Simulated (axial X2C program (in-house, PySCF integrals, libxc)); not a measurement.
**AtGa: bond curves with and without spin–orbit coupling**

Aim: find the lowest determinant of AtGa, scan the bond at several levels and fit the constants, once spin-free and once with spin–orbit coupling.

Method: all-electron X2C, At dyall-cv3z, Ga dyall-cv3z; program: an in-house X2C program for linear molecules on PySCF integrals.

All values are calculated.

## 1. The job

File task.json:

```json
{"zs": [85, 31], "q": 0, "bas": ["dyall-cv3z", "dyall-cv3z"], "levels": ["PBE0", "HF", "PW91"], "cc": true, "r0": 2.71, "thr": -1.0, "nmax": 90, "npts": 10, "nst": 2, "ntry": 6}
```

Keys: zs atomic numbers; q charge; bas basis sets; levels methods (HF also brings MP2); cc coupled cluster on or off; r0 starting distance in Å; thr threshold in hartree for freezing inner shells (an s shell follows its p shell); nmax most natural virtual spinors; npts points asked for on the curve; nst determinants followed; ntry starts of the search.

Started as:

```bash
python so2c.py task.json out
```

Spin-free means the one-electron spin-free X2C Hamiltonian; two-component (2c) means X2C with spin–orbit coupling and atomic mean-field two-electron Coulomb and Gaunt terms. Basis: At dyall-cv3z contracted to [12s14p10d5f1g], Ga dyall-cv3z contracted to [9s9p7d4f1g]; Gaussian nuclei, density fitting. Masses: At 209.987 u, Ga 68.926 u.

Notation: σ, π±, δ± give the projection m of an orbital's angular momentum (0, ±1, ±2), α and β its spin, Λ and M_S the sums; ω is the projection of a spinor's total angular momentum and Ω the sum. Logs are in hartree.

The results follow Hamiltonian by Hamiltonian and level by level.

## 2. Which state to follow

Determinants are compared with PBE0 at 2.710 Å.

Spin-free determinants:

```tsv
ΔE (eV)	state	open shells
0.00	M_S = 0, Λ = 0	closed shell
3.04	M_S = 1, Λ = 1	beyond closed shells: σα, π+α
3.37	M_S = 0, Λ = 1	beyond closed shells: σα, π+β
4.00	M_S = 1, Λ = 2	beyond closed shells: 2 × π+α, π+β, π-α
4.00	M_S = 1, Λ = 0	beyond closed shells: π+α, π+β, 2 × π-α
4.05	M_S = 0, Λ = 2	beyond closed shells: π+α, 2 × π+β, π-α
```

Two-component determinants:

```
ΔE (eV)  state                              open shells
   0.00  Ω = 0                             closed shell
   2.82  Ω = 2   excess of +ω over −ω: ω = 1/2, ω = 3/2
   2.86  Ω = 1        excess of +ω over −ω: 2 × ω = 1/2
   3.04  Ω = 1  excess of +ω over −ω: ω = -1/2, ω = 3/2
   3.17  Ω = 1  excess of +ω over −ω: ω = -1/2, ω = 3/2
   3.23  Ω = 2   excess of +ω over −ω: ω = 1/2, ω = 3/2
   3.31  Ω = 3        excess of +ω over −ω: 2 × ω = 3/2
```

## 3. PBE0, spin-free

State followed: M_S = 0, Λ = 0 (closed shell). The scan is laid around 2.702 Å, a first estimate of the minimum, and this SCF restarts from the orbitals of the search.

Output at 2.702 Å:

```text
spin-free X2C-1e  PBE0
basis functions 256  fitting functions 1444  grid points 5804
iter        total energy     max residual
   1     -24817.409979694     2.65e+00
   2     -24817.424048398     7.02e-04
   3     -24817.424051248     4.24e-04
   4     -24817.424054259     1.95e-04
   5     -24817.424054621     6.57e-05
   6     -24817.424054655     1.76e-05
   7     -24817.424054659     1.51e-06
   8     -24817.424054659     6.07e-07
converged
one-electron -34962.73656200  Coulomb 10126.13092190  exact exchange -122.29815425  xc functional -374.57575652  nuclear repulsion 516.05549622
```

Along the bond, energies from the lowest point:

```tsv
R (Å)	E (eV)	μ (D)	HOMO (eV)	LUMO (eV)	iterations
2.351	0.5342	0.44	-6.51	-1.53	11
2.459	0.2024	1.13	-6.66	-1.66	10
2.540	0.0683	1.65	-6.75	-1.75	9
2.621	0.0066	2.17	-6.82	-1.85	9
2.702	0.0000	2.70	-6.86	-1.95	8
2.797	0.0440	3.30	-6.88	-2.06	9
2.891	0.1283	3.90	-6.74	-2.18	10
3.013	0.2766	4.65	-6.56	-2.32	10
3.161	0.4943	5.55	-6.35	-2.49	10
3.377	0.8410	6.80	-6.10	-2.73	10
```

Dipoles are positive if Ga is the positive end.

Outer orbitals at the reference distance:

```json
{"symmetry": "δ-α", "occupied": "yes", "ε (eV)": "-23.13", "atomic character": "100% Ga d"}
{"symmetry": "δ+α", "occupied": "yes", "ε (eV)": "-23.13", "atomic character": "100% Ga d"}
{"symmetry": "σα", "occupied": "yes", "ε (eV)": "-23.05", "atomic character": "99% Ga d"}
{"symmetry": "π-α", "occupied": "yes", "ε (eV)": "-23.03", "atomic character": "100% Ga d"}
{"symmetry": "π+α", "occupied": "yes", "ε (eV)": "-23.03", "atomic character": "100% Ga d"}
{"symmetry": "σα", "occupied": "yes", "ε (eV)": "-20.26", "atomic character": "86% At s, 6% Ga p, 5% Ga d"}
{"symmetry": "σα", "occupied": "yes", "ε (eV)": "-11.03", "atomic character": "68% Ga s, 27% At p, 2% At s"}
{"symmetry": "π+α", "occupied": "yes", "ε (eV)": "-7.07", "atomic character": "90% At p, 7% Ga p, 3% Ga d"}
{"symmetry": "π-α", "occupied": "yes", "ε (eV)": "-7.07", "atomic character": "90% At p, 7% Ga p, 3% Ga d"}
{"symmetry": "σα", "occupied": "yes", "ε (eV)": "-6.86", "atomic character": "50% At p, 27% Ga p, 20% Ga s"}
{"symmetry": "π+α", "occupied": "no", "ε (eV)": "-1.95", "atomic character": "89% Ga p, 6% At p, 3% At d"}
{"symmetry": "π-α", "occupied": "no", "ε (eV)": "-1.95", "atomic character": "89% Ga p, 6% At p, 3% At d"}
{"symmetry": "σα", "occupied": "no", "ε (eV)": "-0.40", "atomic character": "62% Ga p, 13% At p, 9% Ga d"}
{"symmetry": "σα", "occupied": "no", "ε (eV)": "1.48", "atomic character": "75% Ga s, 8% At s, 7% At d"}
```

PBE0 fields in the half plane through the axis: z from -2.4 to 5.1 Å across, distance from the axis 0.15 to 2.25 Å upwards; At lies at z = 0 and Ga at z = 2.702 Å; the ELF is damped to zero where the density is low.

log10 density (e/bohr³). Ten even steps from '0' (-4.34 ) to '9' (1.99 ):
```
00111222222222111111111000
01122233333322222222221100
11223333333333223333222110
11233444444433333333332211
12234445554444444444333221
12334555655544445554433221
22344567776544456765443321
22344568986554567976543322
```

ELF. Ten even steps from '0' (0.00 ) to '9' (0.96 ):
```
00001234444310000011110000
00023456665531001235553100
00135677777642112467887410
01346777777753223467899840
02457765556764222235899972
12467643334664211212699995
13566436663465215752489996
13566453535365138383379997
```

Re = 2.672 Å, ωe = 191.3 cm⁻¹, ωexe = 0.382 cm⁻¹, Be = 0.0455 cm⁻¹, De = 3.52 eV, μ = 2.50 D.

## 4. HF, spin-free

The SCF at the reference distance of 2.702 Å:

```text
spin-free X2C-1e  HF
basis functions 256  fitting functions 1444  grid points 5804
iter        total energy     max residual
   1     -24809.742760893     6.37e-01
   2     -24809.791638595     1.01e-02
   3     -24809.792893252     1.15e-02
   4     -24809.793415866     1.84e-03
   5     -24809.793477448     4.01e-04
   6     -24809.793485508     1.41e-04
   7     -24809.793488478     5.68e-05
   8     -24809.793488881     1.60e-05
   9     -24809.793488937     4.90e-06
  10     -24809.793488942     1.43e-06
  11     -24809.793488943     2.47e-07
converged
one-electron -34963.13223580  Coulomb 10126.71091461  exact exchange -489.42766397  xc functional 0.00000000  nuclear repulsion 516.05549622
```

Re = 2.715 Å, ωe = 182.2 cm⁻¹, ωexe = 0.371 cm⁻¹, Be = 0.04405 cm⁻¹, De = 2.40 eV, μ = 3.13 D.

## 5. PW91, spin-free

The SCF at the reference distance of 2.702 Å:

```text
spin-free X2C-1e  PW91
basis functions 256  fitting functions 1444  grid points 5804
iter        total energy     max residual
   1     -24820.216780057     2.15e-01
   2     -24820.223648153     1.35e-02
   3     -24820.220216664     2.14e-02
   4     -24820.224831123     2.49e-03
   5     -24820.224727870     1.82e-03
   6     -24820.224888276     1.45e-04
   7     -24820.224889918     4.72e-05
   8     -24820.224889964     1.78e-05
   9     -24820.224889969     1.75e-06
  10     -24820.224889970     1.60e-07
converged
one-electron -34961.95060652  Coulomb 10125.30480207  exact exchange 0.00000000  xc functional -499.63458173  nuclear repulsion 516.05549622
```

Re = 2.689 Å, ωe = 186.4 cm⁻¹, ωexe = 0.387 cm⁻¹, Be = 0.04492 cm⁻¹, De = 3.67 eV, μ = 2.40 D.

## 6. MP2 and beyond, spin-free

Correlated methods: 10 electrons correlated (frozen shells, counted by type: At 5 s, 4 p, 3 d, 1 f; Ga 3 s, 2 p, 1 d), 294 virtual spinors in MP2, 90 natural virtuals in coupled cluster.

Output of the correlated part at 2.702 Å:

```text
correlated 10  virtual 294  natural virtual 90  E(MP2) -0.175563792  MP2 remainder -0.005410756
iter   CCSD correlation   residual
   1     -0.184802617   1.19e-01
   2     -0.191036334   4.77e-02
   3     -0.192121138   1.77e-02
   4     -0.192107181   5.14e-03
   5     -0.192124641   1.40e-03
   6     -0.192122276   6.13e-04
   7     -0.192122117   2.24e-04
   8     -0.192123664   6.81e-05
   9     -0.192123218   1.97e-05
  10     -0.192123186   6.08e-06
  11     -0.192123100   1.95e-06
  12     -0.192123091   6.81e-07
(T) -0.008077567  T1 0.0212  D1 0.0282  max T2 0.075
```

T1 in the output is the amplitude norm over the root of the electron number; divide by √2 for the Lee–Taylor value.

MP2: Re = 2.685 Å, ωe = 193.4 cm⁻¹, Be = 0.04504 cm⁻¹, De = 3.43 eV.

CCSD: Re = 2.692 Å, ωe = 191.0 cm⁻¹, ωexe = 0.384 cm⁻¹, Be = 0.04482 cm⁻¹, De = 3.24 eV. T1 at Re = 0.015 (Lee–Taylor, the printed value over √2).

CCSD(T): Re = 2.692 Å, ωe = 191.7 cm⁻¹, ωexe = 0.382 cm⁻¹, Be = 0.04484 cm⁻¹, De = 3.35 eV. T1 at Re = 0.015 (Lee–Taylor, the printed value over √2).

## 7. The spin-free curves together

Energy (eV) of the followed determinant, spin-free, from each level's lowest point:

```tsv
R (Å)	PBE0	HF	MP2	CCSD	CCSD(T)	PW91
2.351	0.534	0.665	0.604	n/a	n/a	0.578
2.459	0.202	0.285	0.240	0.252	0.251	0.232
2.540	0.068	0.120	0.089	0.097	0.096	0.088
2.621	0.007	0.031	0.015	0.019	0.019	0.016
2.702	0.000	0.000	0.000	0.000	0.000	0.000
2.797	0.044	0.018	0.038	0.033	0.034	0.033
2.891	0.128	0.080	0.119	0.110	0.111	0.107
3.013	0.277	0.202	0.267	0.251	0.254	0.243
3.161	0.494	0.392	0.487	n/a	n/a	0.446
3.377	0.841	0.706	0.842	n/a	n/a	0.772
```

## 8. PBE0, 2c

State followed: Ω = 0 (closed shell). The scan is laid around 2.702 Å, a first estimate of the minimum, and this SCF restarts from the orbitals of the search.

The SCF at the reference distance of 2.702 Å:

```text
two-component X2C + atomic mean field  PBE0
basis functions 256  fitting functions 1444  grid points 5804
iter        total energy     max residual
   1     -24827.836895973     2.68e+00
   2     -24827.851093821     6.94e-04
   3     -24827.851092447     7.04e-04
   4     -24827.851101858     1.68e-04
   5     -24827.851102080     5.82e-05
   6     -24827.851102142     1.88e-05
   7     -24827.851102145     2.71e-06
   8     -24827.851102145     3.88e-07
converged
one-electron -34947.29860478  Coulomb 10124.01474458  exact exchange -122.30362411  xc functional -374.70406299  nuclear repulsion 516.05549622  atomic mean-field constant -23.61505107
```

Along the bond, energies from the lowest point:

```tsv
R (Å)	E (eV)	μ (D)	HOMO (eV)	LUMO (eV)	iterations
2.351	0.5832	0.20	-6.24	-1.61	11
2.459	0.2371	0.84	-6.31	-1.72	10
2.540	0.0916	1.32	-6.33	-1.80	10
2.621	0.0184	1.80	-6.33	-1.89	9
2.702	0.0000	2.28	-6.31	-1.97	8
2.797	0.0302	2.82	-6.17	-2.07	9
2.891	0.1007	3.35	-6.03	-2.17	10
3.013	0.2313	4.02	-5.86	-2.29	10
3.161	0.4279	4.79	-5.67	-2.43	10
3.377	0.7447	5.84	-5.45	-2.62	11
```

Dipoles are positive if Ga is the positive end.

Outer spinors at the reference distance:

| ω | occupied | ε (eV) | atomic character | λ mixture |
| --- | --- | --- | --- | --- |
| 3/2 | yes | -23.26 | 100% Ga d | 86% δ, 14% π |
| 1/2 | yes | -23.19 | 100% Ga d | 57% π, 43% σ |
| 5/2 | yes | -22.85 | 100% Ga d | 100% δ |
| 1/2 | yes | -22.77 | 99% Ga d | 57% σ, 43% π |
| 3/2 | yes | -22.77 | 100% Ga d | 86% π, 14% δ |
| 1/2 | yes | -20.29 | 86% At s, 6% Ga p, 5% Ga d | 100% σ |
| 1/2 | yes | -11.16 | 58% Ga s, 37% At p, 2% At s | 94% σ, 6% π |
| 1/2 | yes | -8.78 | 72% At p, 19% Ga s, 6% Ga p | 68% π, 32% σ |
| 3/2 | yes | -6.33 | 86% At p, 10% Ga p, 3% Ga d | 100% π |
| 1/2 | yes | -6.31 | 58% At p, 26% Ga p, 12% Ga s | 74% σ, 26% π |
| 1/2 | no | -1.97 | 91% Ga p, 5% At p, 3% At d | 99% π, 1% σ |
| 3/2 | no | -1.80 | 86% Ga p, 9% At p, 4% At d | 100% π |
| 1/2 | no | -0.37 | 62% Ga p, 14% At p, 9% Ga d | 99% σ, 1% π |
| 1/2 | no | 1.47 | 74% Ga s, 8% At s, 8% At d | 100% σ |

PBE0 fields in the half plane through the axis: z from -2.4 to 5.1 Å across, distance from the axis 0.15 to 2.25 Å upwards; At lies at z = 0 and Ga at z = 2.702 Å; the ELF is damped to zero where the density is low.

log10 density (e/bohr³). Ten even steps from '0' (-4.31 ) to '9' (1.99 ):
```
00111222222222111111111000
01122233333222222222211100
11223333333333223333222110
11233344444433333333332211
12234445554444344444333221
12334455655544445554433221
22344567776544456765443321
22344568986554567976543322
```

ELF. Ten even steps from '0' (0.00 ) to '9' (0.95 ):
```
00001234443310000011110000
00013455665431001234543100
00134667776642112467887410
01246777777653223467899840
02357765556664222235899972
12467643434664211212699985
13566546663464215752489996
13566453535364138383379997
```

Re = 2.694 Å, ωe = 184.0 cm⁻¹, ωexe = 0.388 cm⁻¹, Be = 0.04477 cm⁻¹, De = 2.80 eV, μ = 2.23 D.

## 9. HF, 2c

The SCF at the reference distance of 2.702 Å:

```text
two-component X2C + atomic mean field  HF
basis functions 256  fitting functions 1444  grid points 5804
iter        total energy     max residual
   1     -24820.057911474     9.19e-01
   2     -24820.106700619     1.02e-02
   3     -24820.107953143     1.15e-02
   4     -24820.108476144     1.91e-03
   5     -24820.108545267     3.99e-04
   6     -24820.108555828     1.66e-04
   7     -24820.108560375     6.44e-05
   8     -24820.108561159     2.54e-05
   9     -24820.108561283     9.26e-06
  10     -24820.108561296     3.80e-06
  11     -24820.108561297     1.39e-06
converged
one-electron -34947.66844169  Coulomb 10124.56556308  exact exchange -489.44612784  xc functional 0.00000000  nuclear repulsion 516.05549622  atomic mean-field constant -23.61505107
```

Re = 2.735 Å, ωe = 176.7 cm⁻¹, ωexe = 0.364 cm⁻¹, Be = 0.04344 cm⁻¹, De = 1.68 eV, μ = 2.88 D.

## 10. PW91, 2c

The SCF at the reference distance of 2.702 Å:

```text
two-component X2C + atomic mean field  PW91
basis functions 256  fitting functions 1444  grid points 5804
iter        total energy     max residual
   1     -24830.692260572     3.11e-01
   2     -24830.699064999     1.35e-02
   3     -24830.695383335     2.12e-02
   4     -24830.700236428     2.71e-03
   5     -24830.700108738     2.02e-03
   6     -24830.700321843     1.47e-04
   7     -24830.700323604     4.93e-05
   8     -24830.700323654     1.88e-05
   9     -24830.700323659     2.12e-06
  10     -24830.700323660     1.54e-07
converged
one-electron -34946.53122331  Coulomb 10123.20882674  exact exchange 0.00000000  xc functional -499.81837224  nuclear repulsion 516.05549622  atomic mean-field constant -23.61505107
```

Re = 2.714 Å, ωe = 178.0 cm⁻¹, ωexe = 0.401 cm⁻¹, Be = 0.0441 cm⁻¹, De = 2.96 eV, μ = 2.11 D.

## 11. MP2 and beyond, 2c

Correlated methods: 10 electrons correlated (frozen shells, counted by type: At 5 s, 4 p, 3 d, 1 f; Ga 3 s, 2 p, 1 d), 294 virtual spinors in MP2, 90 natural virtuals in coupled cluster.

Output of the correlated part at 2.702 Å:

```text
correlated 10  virtual 294  natural virtual 90  E(MP2) -0.172950262  MP2 remainder -0.005590523
iter   CCSD correlation   residual
   1     -0.182034846   1.17e-01
   2     -0.188187783   4.63e-02
   3     -0.189117549   1.66e-02
   4     -0.189108527   5.07e-03
   5     -0.189125148   1.48e-03
   6     -0.189121986   6.96e-04
   7     -0.189122635   2.76e-04
   8     -0.189124114   9.61e-05
   9     -0.189123540   4.08e-05
  10     -0.189123579   2.11e-05
  11     -0.189123421   8.94e-06
  12     -0.189123473   3.48e-06
  13     -0.189123480   1.35e-06
(T) -0.007727952  T1 0.0202  D1 0.0316  max T2 0.068
```

MP2: Re = 2.703 Å, ωe = 187.7 cm⁻¹, Be = 0.04447 cm⁻¹, De = 2.73 eV.

CCSD: Re = 2.711 Å, ωe = 185.0 cm⁻¹, ωexe = 0.384 cm⁻¹, Be = 0.04421 cm⁻¹, De = 2.55 eV. T1 at Re = 0.014 (Lee–Taylor, the printed value over √2).

CCSD(T): Re = 2.710 Å, ωe = 185.5 cm⁻¹, ωexe = 0.385 cm⁻¹, Be = 0.04423 cm⁻¹, De = 2.66 eV. T1 at Re = 0.014 (Lee–Taylor, the printed value over √2).

## 12. The 2c curves together

Energy (eV) of the followed determinant, 2c, from each level's lowest point:

```tsv
R (Å)	PBE0	HF	MP2	CCSD	CCSD(T)	PW91
2.351	0.583	0.707	0.645	n/a	n/a	0.630
2.459	0.237	0.314	0.269	0.282	0.281	0.269
2.540	0.092	0.140	0.108	0.117	0.116	0.113
2.621	0.018	0.041	0.025	0.029	0.029	0.029
2.702	0.000	0.000	0.000	0.000	0.000	0.000
2.797	0.030	0.007	0.027	0.022	0.022	0.018
2.891	0.101	0.058	0.097	0.086	0.088	0.077
3.013	0.231	0.167	0.230	0.213	0.215	0.193
3.161	0.428	0.342	0.434	n/a	n/a	0.372
3.377	0.745	0.638	0.766	n/a	n/a	0.663
```

The whole job took 2 min on 1 thread of Arm Neoverse V2, shared host.

## 13. Constants

Lowest determinant that the search found at its distance, spin-free: M_S = 0, Λ = 0 (closed shell).

Lowest determinant that the search found at its distance, 2c: Ω = 0 (closed shell).

```
Hamiltonian    level  Re (Å)  ωe (cm⁻¹)  De (eV)  μ (D)
  spin-free     PBE0   2.672      191.3     3.52   2.50
  spin-free       HF   2.715      182.2     2.40   3.13
  spin-free      MP2   2.685      193.4     3.43    n/a
  spin-free     CCSD   2.692      191.0     3.24    n/a
  spin-free  CCSD(T)   2.692      191.7     3.35    n/a
  spin-free     PW91   2.689      186.4     3.67   2.40
         2c     PBE0   2.694      184.0     2.80   2.23
         2c       HF   2.735      176.7     1.68   2.88
         2c      MP2   2.703      187.7     2.73    n/a
         2c     CCSD   2.711      185.0     2.55    n/a
         2c  CCSD(T)   2.710      185.5     2.66    n/a
         2c     PW91   2.714      178.0     2.96   2.11
```

Dipoles are positive if Ga is the positive end.

Time per point (s) on 1 thread of Arm Neoverse V2, shared host (2c runs; CCSD comes with the CCSD(T) run); the times are rough: PBE0 0.91, HF 0.72, MP2 0.98, CCSD(T) 3.8, PW91 0.36.

In words: At CCSD(T), going from spin-free to two-component changes Re by +19 mÅ, ωe by -3.2 %, so spin–orbit coupling matters for this bond. De moves by -0.69 eV; both De rest on single-determinant atoms, which can miss part of an open shell's spin–orbit lowering.

De refers to At + Ga, each in the lowest determinant found, which need not be this curve's own limit. Each curve is one determinant whose occupation by symmetry is held fixed; it was picked as the lowest of a PBE0 search that is not exhaustive. Closed shells are restricted here (equal orbitals for both partners), which fails at long range if the bond breaks into open shells. De is counted from the lowest determinant-based energies of the atoms at the same level, without counterpoise correction. Coupled cluster ran in a truncated set of natural virtual spinors; the MP2 energy of the rest was added. With the outer-core shells frozen, correlated bond lengths of heavy atoms tend to come out a few hundredths of an ångström too long.
